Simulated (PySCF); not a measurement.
# VH8O4 (+2): ligand-field states, part 2 of 2

PySCF 2.14.0. Atoms count from 0. The steps go on from the part before.

## Step 6: Ligand-field states: state-averaged CASSCF (angle to the S4 axis at 65°)

Job settings and geometry (Å):

```
{"job": {"kind": "lf", "basis": {"metal": "x2c-TZVPall", "ligand": "x2c-SVPall"}, "nevpt": true, "reuse": true}, "charge": 2, "metal": "V", "open_shell": "d3"}
V      0.000000     0.000000     0.000000
O      1.300938     1.300938     0.857915
H      1.121423     2.217439     1.100921
H      2.217439     1.121423     1.100921
O     -1.300938    -1.300938     0.857915
H     -1.121423    -2.217439     1.100921
H     -2.217439    -1.121423     1.100921
O     -1.300938     1.300938    -0.857915
H     -2.217439     1.121423    -1.100921
H     -1.121423     2.217439    -1.100921
O      1.300938    -1.300938    -0.857915
H      2.217439    -1.121423    -1.100921
H      1.121423    -2.217439    -1.100921
```

Level: state-averaged CASSCF of the metal d shell, SC-NEVPT2 on the averaged canonical orbitals, state-interaction spin-orbit coupling.

The program printed:

```text
basis functions 144, electrons 61, active (3e, 5o)
start from the orbitals of the previous structure
stage 1: DIIS on the effective Fock matrix, level shift 0.30
cycle   1  E = -1250.9419665200  dE = -1.251e+03  max|g| = 1.103e+00
cycle   2  E = -1251.6703050274  dE = -7.283e-01  max|g| = 2.801e-01
cycle   3  E = -1251.7268231380  dE = -5.652e-02  max|g| = 7.179e-02
cycle   4  E = -1251.7338903736  dE = -7.067e-03  max|g| = 3.546e-02
cycle   5  E = -1251.7350644385  dE = -1.174e-03  max|g| = 1.674e-02
cycle   6  E = -1251.7353255048  dE = -2.611e-04  max|g| = 8.108e-03
cycle   7  E = -1251.7353901669  dE = -6.466e-05  max|g| = 3.728e-03
cycle   8  E = -1251.7354074324  dE = -1.727e-05  max|g| = 1.770e-03
cycle   9  E = -1251.7354112065  dE = -3.774e-06  max|g| = 8.460e-04
cycle  10  E = -1251.7354119935  dE = -7.870e-07  max|g| = 4.053e-04
cycle  11  E = -1251.7354121697  dE = -1.762e-07  max|g| = 1.804e-04
cycle  12  E = -1251.7354122046  dE = -3.490e-08  max|g| = 8.374e-05
cycle  13  E = -1251.7354122121  dE = -7.572e-09  max|g| = 4.202e-05
cycle  14  E = -1251.7354122139  dE = -1.781e-09  max|g| = 2.011e-05
cycle  15  E = -1251.7354122143  dE = -4.088e-10  max|g| = 9.966e-06
converged average energy = -1251.7354122143

 mult deg   label        CASSCF/cm-1   NEVPT2/cm-1
   4   2   4E                  0.0           0.0
   4   1   4B2              1431.9        1596.8
   4   1   4A2              5117.4        5758.3
   2   1   2A1             11371.7        9003.4
   4   2   4E               9480.6       10611.2
   2   1   2B1             13194.6       11266.5
   2   2   2E              14113.5       12194.6
   2   2   2E              14914.9       13225.9
   4   1   4B1             12347.6       13776.4
   2   1   2A1             16460.0       14859.8
   4   1   4A2             16824.7       15015.7
   2   1   2B2             16568.3       15139.0
   2   1   2A2             17828.5       16355.7
   2   2   2E              19486.3       17037.5
   4   2   4E              20916.9       19330.7
   2   1   2B1             21872.9       19607.0
   2   1   2A2             22100.6       21114.7
   2   1   2A2             22483.6       21156.4
   2   2   2E              23663.0       22501.7
   2   1   2B2             25023.1       23539.5
   2   2   2E              25280.9       23924.4
   2   1   2B2             26108.6       23975.7
   2   2   2E              27085.1       26282.2
   2   1   2A2             27941.6       26871.2
   2   1   2A1             27801.6       26959.2
   2   1   2B1             28851.8       27573.9
   2   2   2E              32574.7       31106.0
   2   1   2A1             32771.2       31412.9
   2   1   2B1             36937.6       32910.0
   2   1   2B2             37031.5       33010.8
   2   2   2E              37216.4       33303.1
   2   1   2A2             37238.5       33633.6
   2   2   2E              38524.7       34666.0
   2   1   2A1             54731.2       47625.7
   2   1   2B2             57012.7       49546.6
   2   2   2E              57256.5       50728.9
   2   1   2B1             60739.2       53668.9

spin-orbit levels / cm-1
      0.00  x2  4E 0.99
     73.37  x2  4E 0.99
    143.24  x2  4E 0.99
    220.46  x2  4E 1.00
   1724.00  x2  4B2 0.99
   1738.91  x2  4B2 0.99
   5867.92  x2  4A2 1.00
   5876.78  x2  4A2 1.00
   9123.02  x2  2A1 0.99
  10683.03  x2  4E 0.99
  10702.03  x2  4E 0.99
  10728.11  x2  4E 0.99
  10777.23  x2  4E 1.00
  11382.58  x2  2B1 0.99
  12299.77  x2  2E 0.98
  12361.65  x2  2E 0.98
  13314.87  x2  2E 0.99
  13382.70  x2  2E 0.99
  13894.45  x2  4B1 0.98
  13908.23  x2  4B1 0.99
  14972.21  x2  2A1 0.97
  15115.83  x2  4A2 0.99
  15133.36  x2  4A2 0.97
  15290.96  x2  2B2 0.98
  16479.50  x2  2A2 1.00
  17131.04  x2  2E 0.99
  17189.85  x2  2E 0.98
  19367.02  x2  4E 0.99
  19437.94  x2  4E 0.99
  19487.28  x2  4E 0.99
```

Run time: 6.3 s. Hardware: 1 thread of Arm Neoverse V1, shared host; peak memory 0.3 GiB.

From this job:

```tsv
quantity	value
spin-orbit constant ζ	163 cm⁻¹
```

Powder susceptibility:

```tsv
T (K)	χT (cm³ K/mol)	μ(eff)
2	0.468	1.94
20	0.667	2.31
100	1.260	3.17
300	1.748	3.74
```

## Step 7: Ligand-field states: state-averaged CASSCF (angle to the S4 axis at 72°)

Job settings and geometry (Å):

```
{"job": {"kind": "lf", "basis": {"metal": "x2c-TZVPall", "ligand": "x2c-SVPall"}, "nevpt": true, "reuse": true}, "charge": 2, "metal": "V", "open_shell": "d3"}
V      0.000000     0.000000     0.000000
O      1.365172     1.365172     0.627304
H      1.203851     2.299866     0.804989
H      2.299866     1.203851     0.804989
O     -1.365172    -1.365172     0.627304
H     -1.203851    -2.299866     0.804989
H     -2.299866    -1.203851     0.804989
O     -1.365172     1.365172    -0.627304
H     -2.299866     1.203851    -0.804989
H     -1.203851     2.299866    -0.804989
O      1.365172    -1.365172    -0.627304
H      2.299866    -1.203851    -0.804989
H      1.203851    -2.299866    -0.804989
```

Level: state-averaged CASSCF of the metal d shell, SC-NEVPT2 on the averaged canonical orbitals, state-interaction spin-orbit coupling.

The program printed:

```text
basis functions 144, electrons 61, active (3e, 5o)
start from the orbitals of the previous structure
stage 1: DIIS on the effective Fock matrix, level shift 0.30
cycle   1  E = -1250.2466554090  dE = -1.250e+03  max|g| = 1.527e+00
cycle   2  E = -1251.6089050763  dE = -1.362e+00  max|g| = 3.576e-01
cycle   3  E = -1251.7147352770  dE = -1.058e-01  max|g| = 8.239e-02
cycle   4  E = -1251.7276855000  dE = -1.295e-02  max|g| = 4.516e-02
cycle   5  E = -1251.7299853951  dE = -2.300e-03  max|g| = 2.226e-02
cycle   6  E = -1251.7304920399  dE = -5.066e-04  max|g| = 1.003e-02
cycle   7  E = -1251.7306249330  dE = -1.329e-04  max|g| = 4.858e-03
cycle   8  E = -1251.7306609965  dE = -3.606e-05  max|g| = 2.687e-03
cycle   9  E = -1251.7306691138  dE = -8.117e-06  max|g| = 1.291e-03
cycle  10  E = -1251.7306707843  dE = -1.671e-06  max|g| = 6.124e-04
cycle  11  E = -1251.7306711547  dE = -3.704e-07  max|g| = 2.763e-04
cycle  12  E = -1251.7306712282  dE = -7.353e-08  max|g| = 1.198e-04
cycle  13  E = -1251.7306712442  dE = -1.594e-08  max|g| = 5.741e-05
cycle  14  E = -1251.7306712480  dE = -3.859e-09  max|g| = 2.926e-05
cycle  15  E = -1251.7306712490  dE = -9.156e-10  max|g| = 1.561e-05
cycle  16  E = -1251.7306712492  dE = -2.376e-10  max|g| = 7.738e-06
converged average energy = -1251.7306712492

 mult deg   label        CASSCF/cm-1   NEVPT2/cm-1
   4   2   4E                  0.0           0.0
   4   1   4B2               541.1        1155.3
   4   1   4A2              6608.0        7152.4
   2   1   2A1             12531.5       10232.3
   2   1   2B1             13452.9       11221.2
   2   2   2E              14303.2       12693.5
   2   2   2E              14654.7       12933.6
   4   2   4E              11978.7       13560.7
   2   1   2A1             15889.3       14594.9
   2   1   2B2             16156.3       15093.1
   4   1   4A2             17421.9       16116.9
   4   1   4B1             14023.5       16138.7
   2   1   2A2             17272.6       16178.8
   2   2   2E              19532.3       17188.3
   2   1   2B1             21063.0       18915.6
   2   1   2A2             21804.7       20624.1
   2   2   2E              22576.9       21386.6
   4   2   4E              23732.1       22692.7
   2   1   2B2             25153.8       22837.6
   2   1   2A2             25774.0       25104.3
   2   2   2E              27029.6       25999.8
   2   1   2B2             27432.9       26333.5
   2   1   2A1             29007.2       28447.9
   2   1   2B1             29977.6       28965.7
   2   2   2E              29549.4       29257.6
   2   1   2A2             30311.4       29741.5
   2   1   2B1             37565.1       34036.2
   2   2   2E              35772.1       34373.7
   2   2   2E              38689.1       35096.5
   2   1   2A1             37128.5       35845.4
   2   1   2A2             39051.6       35975.4
   2   1   2B2             39633.7       36406.7
   2   2   2E              41012.8       37730.7
   2   1   2A1             55913.3       49912.0
   2   1   2B2             59903.8       52778.0
   2   2   2E              60391.4       55088.8
   2   1   2B1             67017.2       60858.3

spin-orbit levels / cm-1
      0.00  x2  4E 0.99
     78.02  x2  4E 0.99
    151.31  x2  4E 0.99
    236.02  x2  4E 1.00
   1295.43  x2  4B2 0.99
   1313.05  x2  4B2 0.98
   7273.35  x2  4A2 1.00
   7278.89  x2  4A2 1.00
  10356.68  x2  2A1 0.99
  11345.24  x2  2B1 0.99
  12761.82  x2  2E 0.96
  12819.10  x2  2E 0.93 4E 0.03 2E 0.03
  13028.25  x2  2E 0.96 2E 0.04
  13108.04  x2  2E 0.98
  13641.11  x2  4E 0.99
  13703.01  x2  4E 0.96
  13728.11  x2  4E 0.99
  13730.45  x2  4E 0.96
  14724.53  x2  2A1 0.99
  15212.41  x2  2B2 0.97
  16214.84  x2  4A2 0.97
  16238.52  x2  4A2 0.96
  16277.02  x2  4B1 0.97
  16311.04  x2  4B1 0.97
  16314.47  x2  2A2 0.99
  17324.05  x2  2E 0.99
  17339.23  x2  2E 0.96
  19067.34  x2  2B1 0.99
  20749.93  x2  2A2 1.00
  21493.54  x2  2E 1.00
```

Run time: 6.3 s. Hardware: 1 thread of Arm Neoverse V1, shared host; peak memory 0.3 GiB.

Key values:

```tsv
quantity	value
spin-orbit constant ζ	164 cm⁻¹
```

Powder susceptibility:

```tsv
T (K)	χT (cm³ K/mol)	μ(eff)
2	0.467	1.93
20	0.637	2.26
100	1.202	3.10
300	1.729	3.72
```

## Step 8: Ligand-field states: state-averaged CASSCF (angle to the S4 axis at 80°)

Job settings and geometry (Å):

```
{"job": {"kind": "lf", "basis": {"metal": "x2c-TZVPall", "ligand": "x2c-SVPall"}, "nevpt": true, "reuse": true}, "charge": 2, "metal": "V", "open_shell": "d3"}
V      0.000000     0.000000     0.000000
O      1.413619     1.413619     0.352506
H      1.266021     2.362037     0.452354
H      2.362037     1.266021     0.452354
O     -1.413619    -1.413619     0.352506
H     -1.266021    -2.362037     0.452354
H     -2.362037    -1.266021     0.452354
O     -1.413619     1.413619    -0.352506
H     -2.362037     1.266021    -0.452354
H     -1.266021     2.362037    -0.452354
O      1.413619    -1.413619    -0.352506
H      2.362037    -1.266021    -0.452354
H      1.266021    -2.362037    -0.452354
```

Method: state-averaged CASSCF of the metal d shell, SC-NEVPT2 on the averaged canonical orbitals, state-interaction spin-orbit coupling.

The program printed:

```text
basis functions 144, electrons 61, active (3e, 5o)
start from the orbitals of the previous structure
stage 1: DIIS on the effective Fock matrix, level shift 0.30
cycle   1  E = -1249.7793011399  dE = -1.250e+03  max|g| = 1.794e+00
cycle   2  E = -1251.5653665847  dE = -1.786e+00  max|g| = 4.577e-01
cycle   3  E = -1251.7033259812  dE = -1.380e-01  max|g| = 1.129e-01
cycle   4  E = -1251.7197968497  dE = -1.647e-02  max|g| = 4.419e-02
cycle   5  E = -1251.7227303618  dE = -2.934e-03  max|g| = 2.235e-02
cycle   6  E = -1251.7233789261  dE = -6.486e-04  max|g| = 1.061e-02
cycle   7  E = -1251.7235564252  dE = -1.775e-04  max|g| = 5.124e-03
cycle   8  E = -1251.7236063247  dE = -4.990e-05  max|g| = 2.887e-03
cycle   9  E = -1251.7236179587  dE = -1.163e-05  max|g| = 1.398e-03
cycle  10  E = -1251.7236204590  dE = -2.500e-06  max|g| = 6.564e-04
cycle  11  E = -1251.7236210314  dE = -5.724e-07  max|g| = 3.016e-04
cycle  12  E = -1251.7236211519  dE = -1.205e-07  max|g| = 1.223e-04
cycle  13  E = -1251.7236211769  dE = -2.498e-08  max|g| = 6.907e-05
cycle  14  E = -1251.7236211825  dE = -5.563e-09  max|g| = 3.594e-05
cycle  15  E = -1251.7236211837  dE = -1.247e-09  max|g| = 1.952e-05
cycle  16  E = -1251.7236211841  dE = -3.497e-10  max|g| = 9.798e-06
converged average energy = -1251.7236211841

 mult deg   label        CASSCF/cm-1   NEVPT2/cm-1
   4   2   4E                  0.0           0.0
   4   1   4B2              -305.1         757.7
   4   1   4A2              6687.6        6977.7
   2   1   2B1             13793.1       11253.8
   2   1   2A1             13523.6       11325.0
   2   2   2E              14430.7       12825.2
   2   2   2E              14349.0       12891.5
   2   1   2A1             15356.3       14356.0
   2   1   2B2             15560.9       14905.0
   2   1   2A2             16393.0       15740.0
   4   2   4E              14246.5       16328.7
   2   2   2E              19233.0       17380.6
   2   1   2B1             20244.0       18203.5
   4   1   4B1             15595.4       18435.2
   4   1   4A2             19362.4       18798.5
   2   1   2A2             21075.3       19841.7
   2   2   2E              21577.4       20078.8
   2   1   2B2             23994.5       21799.8
   4   2   4E              26376.2       25953.5
   2   2   2E              28506.4       27598.4
   2   1   2B2             29737.0       28806.6
   2   1   2A2             29009.1       28822.4
   2   1   2A1             29917.0       29653.1
   2   1   2B1             30755.4       29793.7
   2   2   2E              31859.7       32125.5
   2   1   2A2             32792.6       32840.1
   2   1   2B1             38176.4       35425.6
   2   2   2E              38054.7       36115.4
   2   2   2E              40338.3       37779.4
   2   1   2A2             41140.7       38610.0
   2   1   2A1             40331.6       38701.1
   2   1   2B2             42208.3       39749.6
   2   2   2E              43625.5       41035.4
   2   1   2A1             58377.7       53988.5
   2   1   2B2             62828.0       56140.6
   2   2   2E              64276.1       60308.6
   2   1   2B1             73522.1       68300.9

spin-orbit levels / cm-1
      0.00  x2  4E 0.97
     83.02  x2  4E 0.98
    156.77  x2  4E 0.97
    250.94  x2  4E 1.00
    915.39  x2  4B2 0.97
    937.57  x2  4B2 0.96 4E 0.04
   7114.30  x2  4A2 1.00
   7114.72  x2  4A2 1.00
  11388.29  x2  2B1 0.99
  11449.34  x2  2A1 0.99
  12912.90  x2  2E 0.97
  12971.90  x2  2E 0.74 2E 0.25
  13045.53  x2  2E 0.74 2E 0.26
  13060.67  x2  2E 0.97
  14493.27  x2  2A1 1.00
  15047.56  x2  2B2 0.99
  15875.24  x2  2A2 0.98
  16417.94  x2  4E 0.99
  16453.99  x2  4E 0.99
  16482.66  x2  4E 0.99
  16519.06  x2  4E 0.99
  17440.32  x2  2E 0.94 2B1 0.04
  17542.29  x2  2E 0.99
  18388.72  x2  2B1 0.96 2E 0.04
  18585.81  x2  4B1 0.99
  18603.23  x2  4B1 0.98
  18951.16  x2  4A2 0.99
  18956.84  x2  4A2 0.98
  19982.56  x2  2A2 0.99
  20220.50  x2  2E 0.99
```

Wall time 6.3 s (1 thread of Arm Neoverse V1, shared host); peak memory 0.31 GiB.

Key values:

```tsv
quantity	value
spin-orbit constant ζ	166 cm⁻¹
```

Powder susceptibility:

```tsv
T (K)	χT (cm³ K/mol)	μ(eff)
2	0.485	1.97
20	0.615	2.22
100	1.131	3.01
300	1.704	3.69
```

## Step 9: Ligand-field states: state-averaged CASSCF (angle to the S4 axis at 90°)

Job settings and geometry (Å):

```
{"job": {"kind": "lf", "basis": {"metal": "x2c-TZVPall", "ligand": "x2c-SVPall"}, "nevpt": true, "reuse": true}, "charge": 2, "metal": "V", "open_shell": "d3"}
V      0.000000     0.000000     0.000000
O      1.435427     1.435427     0.000000
H      1.294005     2.390021     0.000000
H      2.390021     1.294005     0.000000
O     -1.435427    -1.435427     0.000000
H     -1.294005    -2.390021     0.000000
H     -2.390021    -1.294005     0.000000
O     -1.435427     1.435427     0.000000
H     -2.390021     1.294005     0.000000
H     -1.294005     2.390021     0.000000
O      1.435427    -1.435427     0.000000
H      2.390021    -1.294005     0.000000
H      1.294005    -2.390021     0.000000
```

Method: state-averaged CASSCF of the metal d shell, SC-NEVPT2 on the averaged canonical orbitals, state-interaction spin-orbit coupling.

The program printed:

```text
basis functions 144, electrons 61, active (3e, 5o)
start from the orbitals of the previous structure
stage 1: DIIS on the effective Fock matrix, level shift 0.30
cycle   1  E = -1248.7081094573  dE = -1.249e+03  max|g| = 2.003e+00
cycle   2  E = -1251.4682665276  dE = -2.760e+00  max|g| = 6.779e-01
cycle   3  E = -1251.6862862076  dE = -2.180e-01  max|g| = 1.918e-01
cycle   4  E = -1251.7124663456  dE = -2.618e-02  max|g| = 6.264e-02
cycle   5  E = -1251.7171189229  dE = -4.653e-03  max|g| = 3.036e-02
cycle   6  E = -1251.7182413046  dE = -1.122e-03  max|g| = 1.524e-02
cycle   7  E = -1251.7185496747  dE = -3.084e-04  max|g| = 7.826e-03
cycle   8  E = -1251.7186418102  dE = -9.214e-05  max|g| = 4.041e-03
cycle   9  E = -1251.7186646490  dE = -2.284e-05  max|g| = 1.884e-03
cycle  10  E = -1251.7186698954  dE = -5.246e-06  max|g| = 9.291e-04
cycle  11  E = -1251.7186711751  dE = -1.280e-06  max|g| = 4.404e-04
cycle  12  E = -1251.7186714788  dE = -3.037e-07  max|g| = 2.013e-04
cycle  13  E = -1251.7186715390  dE = -6.021e-08  max|g| = 9.644e-05
cycle  14  E = -1251.7186715512  dE = -1.226e-08  max|g| = 4.658e-05
cycle  15  E = -1251.7186715537  dE = -2.434e-09  max|g| = 2.562e-05
cycle  16  E = -1251.7186715543  dE = -6.467e-10  max|g| = 1.293e-05
cycle  17  E = -1251.7186715545  dE = -1.978e-10  max|g| = 6.822e-06
converged average energy = -1251.7186715545

 mult deg   label        CASSCF/cm-1   NEVPT2/cm-1
   4   2   4Eg                 0.0           0.0
   4   1   4B1g             -742.6         557.2
   4   1   4A2g             6402.1        6601.9
   2   1   2B2g            14002.9       11312.5
   2   1   2A1g            13970.3       11919.8
   2   2   2Eg             14244.3       12579.2
   2   2   2Eg             14406.3       13160.4
   2   1   2A1g            15112.6       14175.4
   2   1   2B1g            15209.9       14778.3
   2   1   2A2g            15888.2       15463.6
   2   2   2Eg             18898.7       17468.7
   4   2   4Eg             15399.6       17788.2
   2   1   2B2g            19821.3       17826.5
   2   2   2Eg             21211.4       19395.6
   2   1   2A2g            20634.0       19406.3
   4   1   4B2g            16428.9       19682.8
   4   1   4A2g            20715.0       20555.0
   2   1   2B1g            23346.8       21237.2
   4   2   4Eg             27764.5       27705.0
   2   2   2Eg             29178.1       28297.2
   2   1   2B2g            31065.8       30061.7
   2   1   2B1g            30918.8       30154.5
   2   1   2A1g            30327.0       30204.4
   2   1   2A2g            30640.6       30767.7
   2   2   2Eg             33037.3       33629.9
   2   1   2A2g            34138.7       34531.9
   2   1   2B2g            38550.3       36325.2
   2   2   2Eg             38926.8       36604.6
   2   2   2Eg             41434.7       39667.8
   2   1   2A1g            41625.7       39777.7
   2   1   2A2g            42331.5       40111.3
   2   1   2B1g            43562.9       41507.3
   2   2   2Eg             45061.6       42849.5
   2   1   2A1g            60235.2       56834.9
   2   1   2B1g            64429.9       58017.3
   2   2   2Eg             66656.1       63429.0
   2   1   2B2g            77161.5       72472.0

spin-orbit levels / cm-1
      0.00  x2  4Eg 0.95 4B1g 0.05
     87.47  x2  4Eg 0.98
    159.17  x2  4Eg 0.95 4B1g 0.05
    261.51  x2  4Eg 1.00
    730.48  x2  4B1g 0.95 4Eg 0.05
    756.21  x2  4B1g 0.93 4Eg 0.07
   6747.56  x2  4A2g 1.00
   6748.69  x2  4A2g 1.00
  11455.88  x2  2B2g 0.99
  12046.86  x2  2A1g 0.98
  12711.94  x2  2Eg 0.99
  12737.70  x2  2Eg 0.98
  13297.77  x2  2Eg 0.98
  13329.64  x2  2Eg 0.97
  14321.71  x2  2A1g 1.00
  14934.73  x2  2B1g 0.99
  15615.56  x2  2A2g 0.99
  17489.82  x2  2Eg 0.85 2B2g 0.12
  17650.23  x2  2Eg 0.96 4Eg 0.03
  17865.23  x2  4Eg 0.85 2B2g 0.11 2Eg 0.04
  17904.90  x2  4Eg 0.93 2B2g 0.06
  17958.63  x2  4Eg 0.96 2Eg 0.03
  17981.90  x2  4Eg 1.00
  18088.53  x2  2B2g 0.71 4Eg 0.19 2Eg 0.10
  19504.15  x2  2Eg 0.87 2A2g 0.10
  19566.07  x2  2A2g 0.89 2Eg 0.10
  19573.60  x2  2Eg 0.98
  19852.37  x2  4B2g 0.97
  19859.71  x2  4B2g 0.98
  20715.04  x2  4A2g 1.00
```

It took 6.4 s on 1 thread of Arm Neoverse V1, shared host; peak memory 0.3 GiB.

From this job:

```tsv
quantity	value
spin-orbit constant ζ	167 cm⁻¹
```

Powder susceptibility:

```tsv
T (K)	χT (cm³ K/mol)	μ(eff)
2	0.502	2.00
20	0.601	2.19
100	1.075	2.93
300	1.687	3.67
```

## Step 10: The runs side by side

From the NEVPT2 states (cm⁻¹; the spread is that of the fitted one-electron ligand-field levels):

```tsv
step	setting	ground state	next state	orbital spread	Racah B	ζ	μ(eff), 300 K
2	as given	4E	4A2 at 1327	7623	733	162	3.76
3	angle to the S4 axis at 45	4A2	4E at 2389	8103	732	161	3.81
4	angle to the S4 axis at 50	4A2	4E at 673	7327	733	161	3.73
5	angle to the S4 axis at 60	4E	4B2 at 1958	9618	734	162	3.75
6	angle to the S4 axis at 65	4E	4B2 at 1597	11645	741	163	3.74
7	angle to the S4 axis at 72	4E	4B2 at 1155	14459	767	164	3.72
8	angle to the S4 axis at 80	4E	4B2 at 758	17261	796	166	3.69
9	angle to the S4 axis at 90	4Eg	4B1g at 557	19198	809	167	3.67
```

## Step 11: What came out

What follows sums up all 2 parts.

```
                                                         quantity       value
            spin-orbit constant ζ (step 2, state-averaged CASSCF)    162 cm⁻¹
ground multiplicity, μ(eff) at 300 K (step 2, 4 donors at 2.03 Å)  4, 3.76 μB
ground multiplicity, μ(eff) at 300 K (step 3, 4 donors at 2.03 Å)  4, 3.81 μB
ground multiplicity, μ(eff) at 300 K (step 4, 4 donors at 2.03 Å)  4, 3.73 μB
ground multiplicity, μ(eff) at 300 K (step 5, 4 donors at 2.03 Å)  4, 3.75 μB
ground multiplicity, μ(eff) at 300 K (step 6, 4 donors at 2.03 Å)  4, 3.74 μB
ground multiplicity, μ(eff) at 300 K (step 7, 4 donors at 2.03 Å)  4, 3.72 μB
ground multiplicity, μ(eff) at 300 K (step 8, 4 donors at 2.03 Å)  4, 3.69 μB
ground multiplicity, μ(eff) at 300 K (step 9, 4 donors at 2.03 Å)  4, 3.67 μB
```

What this shows: In step 2, χT goes from 0.54 at 2 K to 1.76 cm³ K/mol at 300 K, as higher levels fill or mix in. The spread of the ligand-field levels runs from 7327 cm⁻¹ (angle to the S4 axis at 50) to 19198 cm⁻¹ (angle to the S4 axis at 90); μ(eff) at 300 K: 3.67 to 3.81 μB.
